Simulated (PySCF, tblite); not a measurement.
# C2H8BN2Si radical: geometry, infrared bands and EPR parameters

Wanted: the infrared bands and EPR parameters of C2H8BN2Si radical (`[H]/[C]=C\[SiH2]NBN`), by calculation.

Programs: tblite 0.8.0 and PySCF 2.14.0, with density-fitted response routines of our own. Each step states its level of theory. These are calculated values for one molecule in the gas phase, unless marked as measured. Atoms are numbered from 0 throughout.

## (1) The molecule as given

14 atoms, charge 0, multiplicity 2; geometry from: force field or distance geometry start.

Bonds of the start (Å): C0–C1 1.33, C1–Si2 1.84, Si2–N3 1.81, N3–B4 1.53, B4–N5 1.52, C0–H6 1.09, C1–H7 1.10, Si2–H8 1.47, Si2–H9 1.48, N3–H10 1.04, B4–H11 1.19, N5–H12 1.06, N5–H13 1.04.

## (2) Optimising the geometry with GFN2-xTB

The job: settings as JSON, then the geometry in Å.

```
{"job": {"kind": "relax", "xc": "GFN2-xTB", "basis": "xTB"}, "charge": 0, "multiplicity": 2}
C      3.112100     0.430600    -0.340400
C      2.363200     0.348900     0.757600
Si     0.726900    -0.488300     0.758600
N     -0.378300     0.386600    -0.377700
B     -1.721200    -0.340900    -0.343500
N     -2.982400     0.406800     0.063100
H      2.760300     0.027700    -1.288600
H      2.750400     0.767100     1.698600
H      0.885200    -1.884100     0.321700
H      0.150200    -0.456000     2.118200
H      0.011700     0.269000    -1.332800
H     -1.801100    -1.474200    -0.684300
H     -2.818300     0.769000     1.042500
H     -3.059200     1.237300    -0.564600
```

Launch:

```sh
> OMP_NUM_THREADS=1 python probes_run.py task.json out
```

The driver reads the jobs from task.json and runs them one after another.

**Question.** This job is followed by: GFN2-xTB harmonic vibrations, gas phase; UKS B3LYP, pcH-1 on B C H N Si, non-relativistic, mean-field spin-orbit, GIAO. What will the session give for the following? strongest single infrared mode (GFN2-xTB); zero-point energy (GFN2-xTB); g(iso) (B3LYP); ⟨S²⟩; largest a(iso) (averaged by class); potential on the surface of density 0.002 e/bohr³, 1st and 99th percentile.

As calculated:

| quantity | value |
| --- | --- |
| strongest single infrared mode (GFN2-xTB) | 2156 cm⁻¹, 517 km/mol |
| zero-point energy (GFN2-xTB) | 62.2 kcal/mol |
| g(iso) (B3LYP) | 2.00221 |
| ⟨S²⟩ | 0.758 (exact 0.75) |
| largest a(iso) (averaged by class) | 13C on C0, 314.4 MHz |
| potential on the surface of density 0.002 e/bohr³, 1st and 99th percentile | -0.67 V and 1.73 V |

Over 147 steps the energy fell by 2.034 eV; of the close pairs, B4–N5 changed most, 1.522 to 1.392 Å. All 36 modes are real, so the xTB geometry is a minimum. The strongest single mode, at 2156 cm⁻¹, moves mainly H8 and H9. Unscaled tight-binding wavenumbers are off by several per cent, some by more. Its intensities can rank the bands wrongly. Most of the unpaired spin sits on C0 (0.96 e). The isotropic g lies 0.1 ppt below the free-electron value. These values are for one conformer; the search (at its own cheap level) found 2 more, at 0.08, 0.53 kcal/mol, and measured spectra average over such forms.

Wall-clock with 14 atoms in the input: PySCF, 55 s, on one thread of Arm Neoverse V2. The hosts were shared with other jobs.
